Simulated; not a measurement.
# NbB2: one candidate of a structure search, part 2 of 2

Where does this trial cell of NbB2 go when cell and atoms are let free?

DFT PBE, scalar-relativistic, plane waves, PAW. Earlier steps stand in the parts before.

## 5. Relaxation on the finer mesh

The end of the coarse run is made exact in the group found at a tolerance of 0.06 Å and reduced to its primitive cell.

The input, input.yaml:

```yaml
crystal:
  lattice:
    - [2.5633773769, 0.0, 0.0]
    - [0.0, 2.5633773769, 0.0]
    - [0.0, 0.0, 6.1761862653]
  atoms:
    - { symbol: Nb, position: [0.5, 0.5, 0.0] }
    - { symbol: B, position: [0.5, 0.5, 0.3679660448] }
    - { symbol: B, position: [0.5, 0.5, 0.6320339552] }
basis:
  ecutwfc: 420
kpoints:
  mp_grid: { grid: [18, 18, 8] }
hamiltonian:
  xc: pbe
scf:
  occupations: { method: gaussian, width: 0.1 }
output:
  forces: true
  stress: true
  eigenvalues: true
relax:
  adjacent_minimum: "off"
  f_tol: 0.01
  max_steps: 80
  cell: { stress_tol: 0.05 }
```

Run with:

```
$ dft run input.yaml --threads 1 --pin off --max-ram 2560MiB --backend cpu --events-out ev --progress --plain --runs-dir out
```

Output, cut to the lines that bear on the results:

```text
Warning: RAYON_NUM_THREADS=1 ignored (pool sized by the plan → 1); use --threads N
[...]
Pseudopotentials: kind: paw
Pseudopotential: Nb, paw, valence charge 13, recommended cutoff 420 eV (normal), Nb.paw
Pseudopotential: B, paw, valence charge 3, recommended cutoff 420 eV (normal), B.paw
Functional definition: PBE
[...]
Crystal: 3 atoms, lattice volume = 40.583 Å³
Basis set: ecut = 420 eV, 785 PW (Γ), exchange–correlation on 36×36×90 points (8 copies of the dense FFT grid, shifted against one another)
Bands: 14, of which v1, the nominal top of the filled ones, is band 10 counted from 1 (9 counted from 0)
Symmetry: 16 space group operations
Space group: P4/mmm (ITA 123), of the structure as read, at distance tolerance 3.4e-5 Å
k-points: 275 of 2592
[...]
SCF iter   1: F=—  HF=-4859.856457 eV  |F-HF|=—  |Δ(HF+E_count)|=         —  Δρ=1.43e-2  dr2=3.69e-1  ethr=1.77e-3  ⟨swp⟩=5.3  Hψ=21003  notcnv=0
[...]
       -0.004666       0.000000      -0.000000
        0.000000      -0.004666       0.000000
       -0.000000       0.000000      -0.004615
  P = ⅓ Tr σ = -0.0046 GPa (-0.046 kbar)
--- Band table (eV; the first three rows and the last of 275) ---
  k-point 0: bands = ["-44.2182", "-20.2681", "-19.1601", "-19.1601", "-0.2763", "4.7778", "5.7289", "7.0663", "7.3513", "14.0206", "14.0206", "15.2420", "15.2420", "16.6624"]
[...]
--- Relaxed structure (4 steps of the walk, 4 accepted, 1 SCFs on fresh bases) ---
  F+E_penalty+E_count = -4859.81788458 eV   max|allowed force component| = 2.797e-3 eV/Å   (the final SCF, on the basis selected at the relaxed cell)
  cell:  # Å, volume = 40.6970 Å³
    - [2.571637673980582, -7.126915810799778e-35, 0.0]
    - [-7.126915810799778e-35, 2.571637673980582, 0.0]
    - [0.0, 0.0, 6.153799872033593]
  atoms:
    - { symbol: Nb, position: [0.49999999999999994, 0.49999999999999994, -2.9257595920666446e-21] }
    - { symbol: B, position: [0.49999999999999994, 0.49999999999999994, 0.3677760718288153] }
    - { symbol: B, position: [0.49999999999999994, 0.49999999999999994, 0.6322239281711848] }
```

It took 22 s on 1 thread of Intel Xeon 6975P-C (Granite Rapids), shared host; peak memory 0.47 GiB.

The steps of the relaxation:

| step | energy from step 1 (eV/cell) | largest force component (eV/Å) | pressure (GPa) | volume (Å³) |
| --- | --- | --- | --- | --- |
| 1 | 0.0000 | 0.0110 | -0.13 | 40.58 |
| 2 | -0.0014 | 0.0301 | -0.12 | 40.76 |
| 3 | -0.0015 | 0.0115 | -0.02 | 40.70 |
| 4 | -0.0015 | 0.0027 | -0.01 | 40.70 |
| 5 | -0.0016 | 0.0028 | 0.00 | 40.70 |

Step 1 is the start. Step 5 repeats the geometry before it on a plane-wave basis chosen anew for that cell, so its energy need not be comparable with the rows above.

|  | before | after | change |
| --- | --- | --- | --- |
| a (Å) | 2.563 | 2.572 | +0.3 % |
| b (Å) | 2.563 | 2.572 | +0.3 % |
| c (Å) | 6.176 | 6.154 | -0.4 % |
| volume (Å³/atom) | 13.53 | 13.57 | +0.3 % |
| shortest distance (Å) | 1.631 | 1.627 | -0.2 % |
| space group (0.01 Å) | P4/mmm | P4/mmm | same |

Forces and stress were held to the start's 16 operations: a distortion of lower symmetry was not tested.

## 6. Changing settings: basis.precision f64, mp_grid.grid [6, 6, 3], eigensolver.kind davidson

The input, input.yaml:

```yaml
crystal:
  lattice:
    - [2.571637674, 0.0, 0.0]
    - [0.0, 2.571637674, 0.0]
    - [0.0, 0.0, 6.153799872]
  atoms:
    - { symbol: Nb, position: [0.5, 0.5, 0.0] }
    - { symbol: B, position: [0.5, 0.5, 0.3677760718] }
    - { symbol: B, position: [0.5, 0.5, 0.6322239282] }
basis:
  ecutwfc: 420
  precision: f64
kpoints:
  mp_grid: { grid: [6, 6, 3] }
hamiltonian:
  xc: pbe
scf:
  occupations: { method: gaussian, width: 0.1 }
  eigensolver: { kind: davidson }
output:
  forces: true
  eigenvalues: true
  stress: true
```

Run with:

```
$ dft run input.yaml --threads 1 --pin off --max-ram 2560MiB --backend cpu --events-out ev --progress --plain --runs-dir out
```

Output, cut to the lines that bear on the results:

```text
Warning: RAYON_NUM_THREADS=1 ignored (pool sized by the plan → 1); use --threads N
[...]
[... 4 set-up lines as earlier in the session ...]
[...]
Crystal: 3 atoms, lattice volume = 40.697 Å³
Basis set: ecut = 420 eV, 785 PW (Γ), exchange–correlation on 36×36×90 points (8 copies of the dense FFT grid, shifted against one another)
Bands: 14, of which v1, the nominal top of the filled ones, is band 10 counted from 1 (9 counted from 0)
[... 2 set-up lines as earlier in the session ...]
k-points: 20 of 108
[...]
SCF iter   1: F=—  HF=-4859.870099 eV  |F-HF|=—  |Δ(HF+E_count)|=         —  Δρ=1.68e-2  dr2=5.56e-1  ethr=1.77e-3  ⟨swp⟩=5.2  Hψ=1145  notcnv=0
[...]
SCF iter   8: F=-4859.814482 eV  HF=-4859.814482 eV  |F-HF|=3.72e-8  |Δ(HF+E_count)|=   3.07e-8  Δρ=5.37e-6  dr2=4.10e-8  ethr=1.12e-9  ⟨swp⟩=2.1  Hψ=481  notcnv=0
[...]
SCF converged after 8 iterations
Free energy (F): -4859.814482 eV
[...]
E sigma→0 (E₀):  -4859.811016 eV
Entropy (-TS):   -0.006932 eV (-2.311 meV/atom)
Fermi energy:    10.345340 eV
[...]
--- Forces (eV/Å), atoms counted from 1 ---
  atom   1  Nb     0.00000000     0.00000000     0.00000000
  atom   2  B      0.00000000     0.00000000     0.02236178
  atom   3  B      0.00000000     0.00000000    -0.02236178
[...]
--- Stress (GPa, compression-positive) ---
       -0.272747       0.000000       0.000000
        0.000000      -0.272747       0.000000
        0.000000       0.000000       1.712912
  P = ⅓ Tr σ = 0.3891 GPa (3.891 kbar)
--- Band table (eV; the first three rows and the last of 20) ---
  k-point 0: bands = ["-44.1681", "-20.2392", "-19.1007", "-19.1007", "-0.3127", "4.7601", "5.7323", "7.1083", "7.4163", "14.0506", "14.0506", "15.2064", "15.2064", "16.7286"]
[...]
```

Run time: 0.61 s. Hardware: 1 thread of Intel Xeon 6975P-C (Granite Rapids), shared host; peak memory 0.3 GiB.

| run | ending | energy change | pressure (GPa) | gap (eV) | force (eV/Å) | cycles | time |
| --- | --- | --- | --- | --- | --- | --- | --- |
| step 5 | converged | 0 | 0.0 | 0.00 | 0.00 | - | 22 s |
| variant | converged | +1.1 meV/atom | 0.4 | 0.00 | 0.02 | 8 | 0.61 s |

Changing the arithmetic precision, k-point mesh and solver moves the energy by +1.1 meV/atom, and the pressure goes from 0.0 to 0.4 GPa. The energy is not variational in the mesh, so the sign tells nothing. Of the settings changed, the mesh is the one that moves energies this far.

## 7. Outcome

This closing draws on all 2 parts. Changes of volume or cell count from the first structure of part 1.

| quantity | value |
| --- | --- |
| symmetry at the end (tolerance 0.05 Å) | space group P4/mmm (No. 123) |
| conventional cell | a = 2.572 Å, b = 2.572 Å, c = 6.154 Å, α = 90.00°, β = 90.00°, γ = 90.00° |
| volume | 13.57 Å³/atom |
| energy over the elements | +1.43 eV/atom |
| gap on the mesh | none (metal) |

**Reading.** The space group P4/mmm (No. 123) is kept, and the volume per atom grows by 4.8 % from the first guess. The formation energy is positive, so the separate elements lie lower. No finished test with a distortion of lower symmetry is shown, so the end may be a saddle point. Other magnetic orders were not searched.
